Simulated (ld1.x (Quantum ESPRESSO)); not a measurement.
**Pseudopotential generation for Ac: PAW, PBE**

Aim: build the potential from the settings below, then test how well it stands in for the atom: other configurations, scattering, ghost states and the plane-wave cutoff that it needs.

The numbers are computed with ld1.x (Quantum ESPRESSO) 7.5 (PBE, scalar-relativistic, spin-unpolarised reference atom).

## (1) Starting point

The settings as typed:

```
element                 : actinium (Ac, Z = 89)
type                    : PAW
frozen core             : [Xe] 4f14 5d10
valence charge          : 11
reference configuration : 6s2 6p6 6d1 7s2 7p0
partial waves           : 6s (bound): rcut 2.55, rcutus 3.25 bohr; 7s (bound): rcut 2.55, rcutus 3.25 bohr; 6p (bound): rcut 3.30, rcutus 3.55 bohr; 7p (bound, empty): rcut 3.30, rcutus 3.55 bohr; 6d (bound): rcut 3.35, rcutus 4.00 bohr; 6d channel at 0.35 Ry: rcut 3.35, rcutus 4.00 bohr; 5f channel at -0.15 Ry: rcut 3.50, rcutus 4.15 bohr; 5f channel at 1.2 Ry: rcut 3.50, rcutus 4.15 bohr
local potential         : all-electron potential smoothed inside 3.45 bohr (lloc = -1)
core correction         : Bessel-smoothed model core inside 2.75 bohr
augmentation charge     : BESSEL, radius 1.90 bohr
```

The nodes and maxima of the atom's own shells, from an earlier all-electron run, set the scale for the radii.

All-electron outer shells of the reference configuration (PBE, scalar-relativistic, ld1.x):

| shell | level (eV) | outermost node (bohr) | outermost maximum (bohr) |
| --- | --- | --- | --- |
| 5p | -175.13 | 0.43 | 0.75 |
| 5d | -80.13 | 0.45 | 0.86 |
| 6s | -40.59 | 0.84 | 1.45 |
| 6p | -20.12 | 0.95 | 1.75 |
| 7s | -3.94 | 1.90 | 3.76 |
| 6d | -2.25 | 1.17 | 2.65 |
| 7p | -1.18 | 2.40 | 5.20 |

## (2) Generation

The input, Ac.in:

```
 &input
   title='Ac', zed=89., rel=1, dft='PBE', iswitch=3,
   config='[Rn] 5f-2 6d1 7s2 7p0',
   nld=4, rlderiv=4.50, eminld=-5.0, emaxld=5.0, deld=0.02
 /
 &inputp
   pseudotype=3, lpaw=.true., tm=.true., lloc=-1, rcloc=3.45,
   nlcc=.true., new_core_ps=.true., rcore=2.75,
   which_augfun='BESSEL', rmatch_augfun=1.90,
   file_pseudopw='Ac.UPF', file_wfcaegen='ae.wfc', file_wfcncgen='nc.wfc', file_beta='beta', file_chi='chi', file_wfcusgen='us.wfc'
 /
8
6S  1  0   2.00   0.00  2.55  3.25  0.0
7S  2  0   2.00   0.00  2.55  3.25  0.0
6P  2  1   6.00   0.00  3.30  3.55  0.0
7P  3  1   0.00   0.00  3.30  3.55  0.0
6D  3  2   1.00   0.00  3.35  4.00  0.0
6D  3  2   0.00   0.35  3.35  4.00  0.0
5F  4  3  -2.00  -0.15  3.50  4.15  0.0
5F  4  3  -2.00   1.20  3.50  4.15  0.0
 &test
   configts(1)='6s2 6p6 6d1 7s2 7p0'
 /
```

Launch:

```
ld1.x < Ac.in > Ac.out
```

Output in Ac.out (without the banner and most projector matrices):

```text
     Program LD1 v.7.5
     --------------------------- All-electron run ----------------------------

     Ac
     scalar relativistic calculation

     atomic number is 89.00
     dft =PBE   lsd =0 sic =0 latt =0  beta=0.20 tr2=1.0E-14
     Exchange-correlation= PBE
                           (   1   4   3   4   0   0   0)
     mesh =1289 r(mesh) = 100.62127 a.u. xmin = -7.00 dx = 0.01250
     1 Ry =  13.60569312 eV, c = 137.03599908

     n l     nl                  e(Ry)          e(Ha)          e(eV)
     1 0     1S 1( 2.00)     -7873.5173     -3936.7586   -107124.6601
     2 0     2S 1( 2.00)     -1453.4931      -726.7466    -19775.7817
     2 1     2P 1( 6.00)     -1219.9261      -609.9631    -16597.9405
     3 0     3S 1( 2.00)      -362.4540      -181.2270     -4931.4373
     3 1     3P 1( 6.00)      -297.0770      -148.5385     -4041.9378
     4 0     4S 1( 2.00)       -90.0625       -45.0313     -1225.3629
     4 1     4P 1( 6.00)       -68.6904       -34.3452      -934.5801
     3 2     3D 1(10.00)      -237.6221      -118.8111     -3233.0140
     5 0     5S 1( 2.00)       -19.3143        -9.6571      -262.7838
     5 1     5P 1( 6.00)       -12.8720        -6.4360      -175.1327
     4 2     4D 1(10.00)       -46.2487       -23.1244      -629.2460
     6 0     6S 1( 2.00)        -2.9832        -1.4916       -40.5879
     5 2     5D 1(10.00)        -5.8894        -2.9447       -80.1288
     4 3     4F 1(14.00)       -22.1056       -11.0528      -300.7615
     6 1     6P 1( 6.00)        -1.4789        -0.7394       -20.1211
     6 2     6D 1( 1.00)        -0.1655        -0.0828        -2.2521
     7 0     7S 1( 2.00)        -0.2899        -0.1450        -3.9448
     7 1     7P 1( 0.00)        -0.0870        -0.0435        -1.1843

     final scf error:  8.0E-15 reached in  30 iterations

     Etot =  -51407.762214 Ry,  -25703.881107 Ha, -699438.236826 eV

     Ekin =   59735.427838 Ry,   29867.713919 Ha,  812741.899737 eV
     Encl = -129524.662602 Ry,  -64762.331301 Ha,-1762272.811219 eV
     Eh   =   19271.067127 Ry,    9635.533563 Ha,  262196.225477 eV
     Exc  =    -889.594577 Ry,    -444.797289 Ha,  -12103.550820 eV

     normalization and overlap integrals

     s(1S/1S) =  1.000000  <r> =   0.0143  <r2> =    0.0003  r(max) =   0.0086
     s(2S/2S) =  1.000000  <r> =   0.0602  <r2> =    0.0043  r(max) =   0.0510
     s(2P/2P) =  1.000000  <r> =   0.0556  <r2> =    0.0038  r(max) =   0.0428
     s(3S/3S) =  1.000000  <r> =   0.1552  <r2> =    0.0276  r(max) =   0.1439
     s(3P/3P) =  1.000000  <r> =   0.1588  <r2> =    0.0293  r(max) =   0.1457
     s(4S/4S) =  1.000000  <r> =   0.3376  <r2> =    0.1286  r(max) =   0.3203
     s(4P/4P) =  1.000000  <r> =   0.3625  <r2> =    0.1492  r(max) =   0.3409
     s(3D/3D) =  1.000000  <r> =   0.1442  <r2> =    0.0243  r(max) =   0.1193
     s(5S/5S) =  1.000000  <r> =   0.7140  <r2> =    0.5696  r(max) =   0.6780
     s(5P/5P) =  1.000000  <r> =   0.8047  <r2> =    0.7266  r(max) =   0.7493
     s(4D/4D) =  1.000000  <r> =   0.3773  <r2> =    0.1639  r(max) =   0.3452
     s(6S/6S) =  1.000000  <r> =   1.5994  <r2> =    2.8576  r(max) =   1.4533
     s(5D/5D) =  1.000000  <r> =   0.9607  <r2> =    1.0495  r(max) =   0.8597
     s(4F/4F) =  1.000000  <r> =   0.3787  <r2> =    0.1688  r(max) =   0.3009
     s(6P/6P) =  1.000000  <r> =   1.9756  <r2> =    4.3956  r(max) =   1.7531
     s(6D/6D) =  1.000000  <r> =   3.5567  <r2> =   15.1206  r(max) =   2.6482
     s(7S/7S) =  1.000000  <r> =   4.3386  <r2> =   21.2421  r(max) =   3.7579
     s(7P/7P) =  1.000000  <r> =   6.3304  <r2> =   45.8454  r(max) =   5.2011

     ------------------------ End of All-electron run ------------------------

     --------------------- Generating PAW atomic setup --------------------

      Generating local potential from pseudized AE potential:
      Matching radius rcloc =   3.4500

      Local pseudo, rcloc= 3.443 Estimated cut-off energy=     2.07 Ry

      Computing core charge for nlcc:

       r > 2.78 : true rho core
      Core charge pseudized with two Bessel functions
      Integrated core pseudo-charge :   0.40
      Wfc-us  6S rcutus= 3.275  Estimated cut-off energy=     5.53 Ry
      Wfc-us  7S rcutus= 3.275  Estimated cut-off energy=    11.23 Ry
      Wfc-us  6P rcutus= 3.530  Estimated cut-off energy=     7.06 Ry
      Wfc-us  7P rcutus= 3.530  Estimated cut-off energy=    13.20 Ry
      Wfc-us  6D rcutus= 4.000  Estimated cut-off energy=     7.21 Ry
      Wfc-us  6D rcutus= 4.000  Estimated cut-off energy=    11.65 Ry
      Wfc-us  5F rcutus= 4.102  Estimated cut-off energy=     8.53 Ry
      Wfc-us  5F rcutus= 4.102  Estimated cut-off energy=     9.56 Ry

     Required augmentation: BESSEL   radius:    1.900000
     Suggested rho cutoff for augmentation:  42.23 Ry

     Estimated PAW energy = -937.452346 Ryd

     The PAW screened D coefficients
    -1.14128     1.14769     0.00000     0.00000     0.00000     0.00000
     0.00000     0.00000
     1.14769     0.93267     0.00000     0.00000     0.00000     0.00000
     0.00000     0.00000
     0.00000     0.00000    -0.83750     0.21629     0.00000     0.00000
     0.00000     0.00000
     0.00000     0.00000     0.21629    -0.03112     0.00000     0.00000
     0.00000     0.00000
     0.00000     0.00000     0.00000     0.00000    -0.07616    -0.02470
     0.00000     0.00000
     0.00000     0.00000     0.00000     0.00000    -0.02470    -0.04569
     0.00000     0.00000
     0.00000     0.00000     0.00000     0.00000     0.00000     0.00000
    -0.05822     0.04306
     0.00000     0.00000     0.00000     0.00000     0.00000     0.00000
     0.04306     0.10767

     The PAW descreened D coefficients (US)
     1.15138    -0.52015     0.00000     0.00000     0.00000     0.00000
     0.00000     0.00000
    -0.52015    -1.43629     0.00000     0.00000     0.00000     0.00000
     0.00000     0.00000
     0.00000     0.00000     1.66047    -0.97723     0.00000     0.00000
     0.00000     0.00000
     0.00000     0.00000    -0.97723    -1.66227     0.00000     0.00000
     0.00000     0.00000
     0.00000     0.00000     0.00000     0.00000     0.73133     0.29705
     0.00000     0.00000
     0.00000     0.00000     0.00000     0.00000     0.29705    -0.07440
     0.00000     0.00000
     0.00000     0.00000     0.00000     0.00000     0.00000     0.00000
     0.75500     0.56743
     0.00000     0.00000     0.00000     0.00000     0.00000     0.00000
     0.56743     0.28599

     ------------------- End of pseudopotential generation -------------------

     [... the all-electron block is printed once more ...]


     Computing logarithmic derivative in   4.50475
     Computing logarithmic derivative in   4.50475
     Computing the partial wave expansion
     R is outside the sphere for l=    0 j= 0.00
     R is outside the sphere for l=    0 j= 0.00
     R is outside the sphere for l=    1 j= 0.00
     R is outside the sphere for l=    1 j= 0.00
     R is outside the sphere for l=    2 j= 0.00
     R is outside the sphere for l=    2 j= 0.00
     R is outside the sphere for l=    3 j= 0.00
     R is outside the sphere for l=    3 j= 0.00

     ---------------------- Testing the pseudopotential ----------------------

     Ac
     scalar relativistic calculation

     atomic number is 89.00   valence charge is 11.00
     dft = SLA  PW   PBX  PBC   lsd =0 sic =0 latt =0  beta=0.20 tr2=1.0E-14
     mesh =1289 r(mesh) = 100.62127 xmin = -7.00 dx = 0.01250

     n l     nl             e AE (Ry)        e PS (Ry)    De AE-PS (Ry)
     1 0     6S   1( 2.00)       -2.98315       -2.98315       -0.00000
     2 1     6P   1( 6.00)       -1.47887       -1.47887       -0.00000
     3 2     6D   1( 1.00)       -0.16552       -0.16552       -0.00000
     2 0     7S   1( 2.00)       -0.28994       -0.28994       -0.00000
     3 1     7P   1( 0.00)       -0.08705       -0.08704       -0.00001

     eps = 6.0E-15  iter =  6

     Etot =  -51407.762214 Ry,  -25703.881107 Ha, -699438.236826 eV
     Etotps =  -937.452342 Ry,    -468.726171 Ha,  -12754.688879 eV

     Ekin =     122.065091 Ry,      61.032546 Ha,    1660.780171 eV
     Encl =    -215.854241 Ry,    -107.927120 Ha,   -2936.846559 eV
     Ehrt =      45.931465 Ry,      22.965733 Ha,     624.929423 eV
     Ecxc =    -889.594657 Ry,    -444.797329 Ha,  -12103.551914 eV
     (Ecc =      -0.171449 Ry,      -0.085725 Ha,      -2.332685 eV)

     ---------------------- End of pseudopotential test ----------------------
```

Run time: 3.5 s. Hardware: 1 thread of Neoverse-V1, shared host. This counts the later configuration tests of the new file too.

Partial waves on a coarse radial grid (AE all-electron, PS pseudo):

```
r (bohr)    6d AE   6d PS
   0.208   0.0931  0.0009
   0.415   0.0358  0.0072
   0.622  -0.2124  0.0234
   0.830  -0.2378  0.0526
   1.038  -0.1099  0.0957
   1.245   0.0625  0.1514
   1.453   0.2245  0.2170
   1.660   0.3541  0.2873
   1.868   0.4490  0.3575
   2.075   0.5117  0.4214
   2.282   0.5488  0.4747
   2.490   0.5664  0.5145
   2.698   0.5697  0.5387
   2.905   0.5629  0.5480
   3.113   0.5494  0.5443
   3.320   0.5313  0.5307
   3.528   0.5103  0.5108
   3.735   0.4875  0.4877
   3.943   0.4635  0.4635
   4.150   0.4390  0.4390
   4.358   0.4142  0.4142
   4.565   0.3897  0.3897
   4.773   0.3654  0.3654
   4.980   0.3419  0.3419
   5.188   0.3190  0.3190
   5.395   0.2972  0.2972
```

(Part 1 of 2 ends here.)
